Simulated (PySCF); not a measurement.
# C2H6InN (SMILES [H]/N=[C](\C)[InH2]): MP2/ANO-RCC-MB (sfX2C)

What is the vertical ionisation energy of C2H6InN at MP2/ANO-RCC-MB (sfX2C)? The job is set up through a Python script.

The results are computed with PySCF 2.14.0.

### 1 The molecule

C2H6InN has 10 atoms, charge 0, and is taken as a singlet. As SMILES, `[H]/N=[C](\C)[InH2]`. The shape comes from GFN2-xTB, which is rough for such elements, and wasn't checked as a minimum.

Bond lengths: C1–C2 1.493 Å, C2–N3 1.254 Å, C2–In4 2.237 Å, C1–H5 1.093 Å, C1–H6 1.093 Å, C1–H7 1.093 Å, N3–H8 1.026 Å, In4–H9 1.737 Å, In4–H10 1.771 Å. Some angles: C1–C2–N3 128.0°, C1–C2–In4 122.5°, N3–C2–In4 109.5°, C2–C1–H5 108.7°, C2–C1–H6 109.3°, C2–C1–H7 112.3°, C2–N3–H8 116.9°, C2–In4–H9 117.7°, C2–In4–H10 124.7°, H5–C1–H6 107.4°.

### 2 The energy at MP2/ANO-RCC-MB (sfX2C)

The input, calc.py:

```python
# C[C](=N)[InH2]
from pyscf import gto, mp

system = gto.M(
    atom=[
    ('C', (1.102860, -0.846870, -0.315490)),
    ('C', (-0.192090, -0.339360, 0.225950)),
    ('N', (-1.039550, -0.961980, 0.909080)),
    ('In', (-0.899600, 1.755990, -0.112760)),
    ('H', (1.920160, -0.301820, 0.162630)),
    ('H', (1.152780, -0.636850, -1.386790)),
    ('H', (1.232690, -1.918250, -0.144100)),
    ('H', (-0.829770, -1.942690, 1.127830)),
    ('H', (-2.379060, 2.241970, 0.656200)),
    ('H', (-0.068430, 2.949850, -1.122540)),
],
    basis='ano-rcc-mb',
    charge=0,
    max_memory=1860,
    verbose=4,
)

calc0 = system.RHF()
calc0 = calc0.sfx2c1e()
calc0.conv_tol = 1e-10
calc0.kernel()
if not calc0.converged:
    calc0 = calc0.newton().run(calc0.mo_coeff, calc0.mo_occ)

pt = mp.MP2(calc0, frozen=21).run()
e_final = pt.e_tot
print('E(%s) = %.9f' % ('MP2', e_final))
```

Launch:

```console
$ OMP_NUM_THREADS=1 python calc.py
```

Standard output:

```text
PySCF version 2.14.0

[INPUT] num. atoms = 10
[INPUT] num. electrons = 74
[INPUT] charge = 0
[INPUT] spin (= nelec alpha-beta = 2S) = 0
[INPUT] symmetry False subgroup None
[INPUT] Mole.unit = angstrom
[INPUT] Symbol           X                Y                Z      unit          X                Y                Z       unit  Magmom
[INPUT]  1 C      1.102860000000  -0.846870000000  -0.315490000000 AA    2.084103353738  -1.600352363110  -0.596189695039 Bohr   0.0
[INPUT]  2 C     -0.192090000000  -0.339360000000   0.225950000000 AA   -0.362997491268  -0.641297457632   0.426983617845 Bohr   0.0
[INPUT]  3 N     -1.039550000000  -0.961980000000   0.909080000000 AA   -1.964464792792  -1.817878737309   1.717912225320 Bohr   0.0
[INPUT]  4 In    -0.899600000000   1.755990000000  -0.112760000000 AA   -1.699997621659   3.318340177475  -0.213085517806 Bohr   0.0
[INPUT]  5 H      1.920160000000  -0.301820000000   0.162630000000 AA    3.628576515345  -0.570357138916   0.307326159638 Bohr   0.0
[INPUT]  6 H      1.152780000000  -0.636850000000  -1.386790000000 AA    2.178438481876  -1.203472082429  -2.620653292286 Bohr   0.0
[INPUT]  7 H      1.232690000000  -1.918250000000  -0.144100000000 AA    2.329446496490  -3.624967138447  -0.272309534550 Bohr   0.0
[INPUT]  8 H     -0.829770000000  -1.942690000000   1.127830000000 AA   -1.568038046380  -3.671152044931   2.131289815068 Bohr   0.0
[INPUT]  9 H     -2.379060000000   2.241970000000   0.656200000000 AA   -4.495771833908   4.236709279491   1.240038282940 Bohr   0.0
[INPUT] 10 H     -0.068430000000   2.949850000000  -1.122540000000 AA   -0.129313958704   5.574408608548  -2.121293163869 Bohr   0.0

nuclear repulsion = 307.102494203115
number of shells = 15
number of NR pGTOs = 315
number of NR cGTOs = 48
basis = ano-rcc-mb
ecp = {}

******** <class 'pyscf.x2c.sfx2c1e.sfX2C1eRHF'> ********
method = sfX2C1eRHF
initial guess = minao
damping factor = 0
level_shift factor = 0
DIIS = <class 'pyscf.scf.diis.CDIIS'>
diis_start_cycle = 1
diis_space = 8
diis_damp = 0
SCF conv_tol = 1e-10
SCF conv_tol_grad = None
SCF max_cycles = 50
direct_scf = True
direct_scf_tol = 1e-13

******** <class 'pyscf.x2c.sfx2c1e.SpinFreeX2CHelper'> ********
approx = 1e
xuncontract = 1
Set gradient conv threshold to 1e-05
Initial guess from minao.
init E= -6012.23417299878
  HOMO = -0.187618516781026  LUMO = -0.00214304628413664  gap/eV = 5.04704
cycle= 1 E= -6011.60922307458  delta_E= 0.625  |g|= 0.371  |ddm|=    4
  HOMO = -0.311536170138265  LUMO = 0.0204908612424676  gap/eV = 9.03492
cycle= 2 E= -6011.64973730165  delta_E= -0.0405  |g|= 0.247  |ddm|= 0.796
  HOMO = -0.340415797786416  LUMO = 0.0214214461449497  gap/eV = 9.84609
cycle= 3 E= -6011.66619277049  delta_E= -0.0165  |g|= 0.036  |ddm|= 0.325
  HOMO = -0.35004425299503  LUMO = 0.0181520962709829  gap/eV = 10.01913
cycle= 4 E= -6011.66727747149  delta_E= -0.00108  |g|= 0.0101  |ddm|= 0.129
  HOMO = -0.348947932842173  LUMO = 0.0189379263381637  gap/eV = 10.01068
cycle= 5 E= -6011.66734270723  delta_E= -6.52e-05  |g|= 0.00377  |ddm|= 0.0259
  HOMO = -0.349823775035532  LUMO = 0.0191667851963815  gap/eV = 10.04074
cycle= 6 E= -6011.66735296507  delta_E= -1.03e-05  |g|= 0.000793  |ddm|= 0.012
  HOMO = -0.349902618986557  LUMO = 0.0192161038898134  gap/eV = 10.04423
cycle= 7 E= -6011.66735338468  delta_E= -4.2e-07  |g|= 0.000113  |ddm|= 0.00251
  HOMO = -0.349875337053202  LUMO = 0.0192193283456887  gap/eV = 10.04358
cycle= 8 E= -6011.66735339523  delta_E= -1.05e-08  |g|= 2.7e-05  |ddm|= 0.000389
  HOMO = -0.349881876244535  LUMO = 0.0192216049354277  gap/eV = 10.04382
cycle= 9 E= -6011.66735339601  delta_E= -7.85e-10  |g|= 8.2e-06  |ddm|= 0.000104
  HOMO = -0.349881097116554  LUMO = 0.0192224174925029  gap/eV = 10.04382
cycle= 10 E= -6011.66735339611  delta_E= -1.01e-10  |g|= 3.52e-06  |ddm|= 3.79e-05
  HOMO = -0.349881274395657  LUMO = 0.0192224823091434  gap/eV = 10.04382
cycle= 11 E= -6011.66735339614  delta_E= -2.46e-11  |g|= 1.09e-06  |ddm|= 2.18e-05
  HOMO = -0.349881245813515  LUMO = 0.019222476154518  gap/eV = 10.04382
Extra cycle  E= -6011.66735339614  delta_E= -2.73e-12  |g|= 6.71e-07  |ddm|= 3.21e-06
converged SCF energy = -6011.66735339614

******** <class 'pyscf.mp.mp2.RMP2'> ********
nocc = 16, nmo = 27
frozen orbitals 21
E(RMP2) = -6011.86878047252  E_corr = -0.201427076385849
E(SCS-RMP2) = -6011.88099885914  E_corr = -0.213645463004493
E_corr(same-spin) = -0.0323850330675299
E_corr(oppo-spin) = -0.169042043318319
E(MP2) = -6011.868780473
```

Wall time 11 s (1 thread of Arm Neoverse V1, shared host); peak memory 0.17 GiB.

### 3 The doublet cation

The input, start.xyz:

```xyz
10
C2H6InN
C      1.102860    -0.846870    -0.315490
C     -0.192090    -0.339360     0.225950
N     -1.039550    -0.961980     0.909080
In    -0.899600     1.755990    -0.112760
H      1.920160    -0.301820     0.162630
H      1.152780    -0.636850    -1.386790
H      1.232690    -1.918250    -0.144100
H     -0.829770    -1.942690     1.127830
H     -2.379060     2.241970     0.656200
H     -0.068430     2.949850    -1.122540
```

The input, run.py:

```python
from pyscf import gto, scf, mp

mol = gto.Mole()
mol.atom = 'start.xyz'
mol.verbose = 4
mol.max_memory = 1860
mol.spin = 1
mol.basis = 'ano-rcc-mb'
mol.charge = 1
mol.build()

mf = scf.UHF(mol)
mf = mf.sfx2c1e()
mf.conv_tol = 1e-10
mf.kernel()
if not mf.converged:
    mf = mf.newton().run(mf.mo_coeff, mf.mo_occ)

pt = mp.MP2(mf, frozen=21).run()
etot = pt.e_tot
print('E = %.10f Eh' % etot)
```

Launch:

```console
$ OMP_NUM_THREADS=1 python run.py
```

Standard output:

```text
PySCF version 2.14.0

[INPUT] num. atoms = 10
[INPUT] num. electrons = 73
[INPUT] charge = 1
[INPUT] spin (= nelec alpha-beta = 2S) = 1
[INPUT] symmetry False subgroup None
[INPUT] Mole.unit = angstrom
[INPUT] Symbol           X                Y                Z      unit          X                Y                Z       unit  Magmom
[INPUT]  1 C      1.102860000000  -0.846870000000  -0.315490000000 AA    2.084103353738  -1.600352363110  -0.596189695039 Bohr   0.0
[INPUT]  2 C     -0.192090000000  -0.339360000000   0.225950000000 AA   -0.362997491268  -0.641297457632   0.426983617845 Bohr   0.0
[INPUT]  3 N     -1.039550000000  -0.961980000000   0.909080000000 AA   -1.964464792792  -1.817878737309   1.717912225320 Bohr   0.0
[INPUT]  4 In    -0.899600000000   1.755990000000  -0.112760000000 AA   -1.699997621659   3.318340177475  -0.213085517806 Bohr   0.0
[INPUT]  5 H      1.920160000000  -0.301820000000   0.162630000000 AA    3.628576515345  -0.570357138916   0.307326159638 Bohr   0.0
[INPUT]  6 H      1.152780000000  -0.636850000000  -1.386790000000 AA    2.178438481876  -1.203472082429  -2.620653292286 Bohr   0.0
[INPUT]  7 H      1.232690000000  -1.918250000000  -0.144100000000 AA    2.329446496490  -3.624967138447  -0.272309534550 Bohr   0.0
[INPUT]  8 H     -0.829770000000  -1.942690000000   1.127830000000 AA   -1.568038046380  -3.671152044931   2.131289815068 Bohr   0.0
[INPUT]  9 H     -2.379060000000   2.241970000000   0.656200000000 AA   -4.495771833908   4.236709279491   1.240038282940 Bohr   0.0
[INPUT] 10 H     -0.068430000000   2.949850000000  -1.122540000000 AA   -0.129313958704   5.574408608548  -2.121293163869 Bohr   0.0

nuclear repulsion = 307.102494203115
number of shells = 15
number of NR pGTOs = 315
number of NR cGTOs = 48
basis = ano-rcc-mb
ecp = {}

[... 79 lines left out ...]
[... the frontier-level lines of each cycle are left out ...]
cycle= 15 E= -6011.37461552737  delta_E= -1.76e-06  |g|= 0.000187  |ddm|= 0.0053
cycle= 16 E= -6011.37461568222  delta_E= -1.55e-07  |g|= 8.53e-05  |ddm|= 0.00139
cycle= 17 E= -6011.37461571405  delta_E= -3.18e-08  |g|= 4.94e-05  |ddm|= 0.00094
cycle= 18 E= -6011.37461572518  delta_E= -1.11e-08  |g|= 1.85e-05  |ddm|= 0.000456
cycle= 19 E= -6011.37461572659  delta_E= -1.41e-09  |g|= 7.88e-06  |ddm|= 0.000162
cycle= 20 E= -6011.37461572676  delta_E= -1.75e-10  |g|= 3.82e-06  |ddm|= 4.12e-05
cycle= 21 E= -6011.3746157268  delta_E= -3.64e-11  |g|= 2.1e-06  |ddm|= 2.06e-05
Extra cycle  E= -6011.37461572681  delta_E= -9.09e-12  |g|= 1.56e-06  |ddm|= 6.25e-06
converged SCF energy = -6011.37461572681  <S^2> = 0.82869265  2S+1 = 2.0772026

******** <class 'pyscf.mp.ump2.UMP2'> ********
nocc = (np.int64(16), np.int64(15)), nmo = (27, 27)
frozen orbitals 21
E(UMP2) = -6011.56371609373  E_corr = -0.189100366929983
E(SCS-UMP2) = -6011.5714525176  E_corr = -0.196836790797723
E_corr(same-spin) = -0.0347119032902964
E_corr(oppo-spin) = -0.154388463639687
E = -6011.5637160937 Eh
```

Wall time 11 s (1 thread of Arm Neoverse V1, shared host); peak memory 0.17 GiB.

### 4 What came out

At MP2/ANO-RCC-MB (sfX2C), 21 core orbitals frozen:

```
                                                                  quantity           value
                                             singlet C2H6InN: total energy  -6011.86878 Eh
                     singlet C2H6InN: dipole moment (Hartree–Fock density)          1.91 D
                      singlet C2H6InN: HOMO energy (Hartree–Fock orbitals)        -9.52 eV
                      singlet C2H6InN: LUMO energy (Hartree–Fock orbitals)         0.52 eV
                    singlet C2H6InN: HOMO–LUMO gap (Hartree–Fock orbitals)        10.04 eV
             singlet C2H6InN: correlation energy (21 core orbitals frozen)      -201.4 mEh
                                              doublet cation: total energy  -6011.56372 Eh
doublet cation: HOMO energy (Hartree–Fock orbitals) (highest over α and β)       -15.80 eV
 doublet cation: LUMO energy (Hartree–Fock orbitals) (lowest over α and β)        -5.75 eV
              doublet cation: correlation energy (21 core orbitals frozen)      -189.1 mEh
                         doublet cation: ⟨S²⟩ of the reference determinant           0.829
                        vertical ionisation energy (to the doublet cation)        8.301 eV
```

**Reading.** Removing an electron at fixed nuclei costs 8.30 eV (191 kcal/mol). In a minimal basis such a difference can be off by several eV, whatever the method. Mulliken charges (singlet C2H6InN) of the mean-field density run from -0.51 on C1 to +0.54 on In4; they depend strongly on the basis.
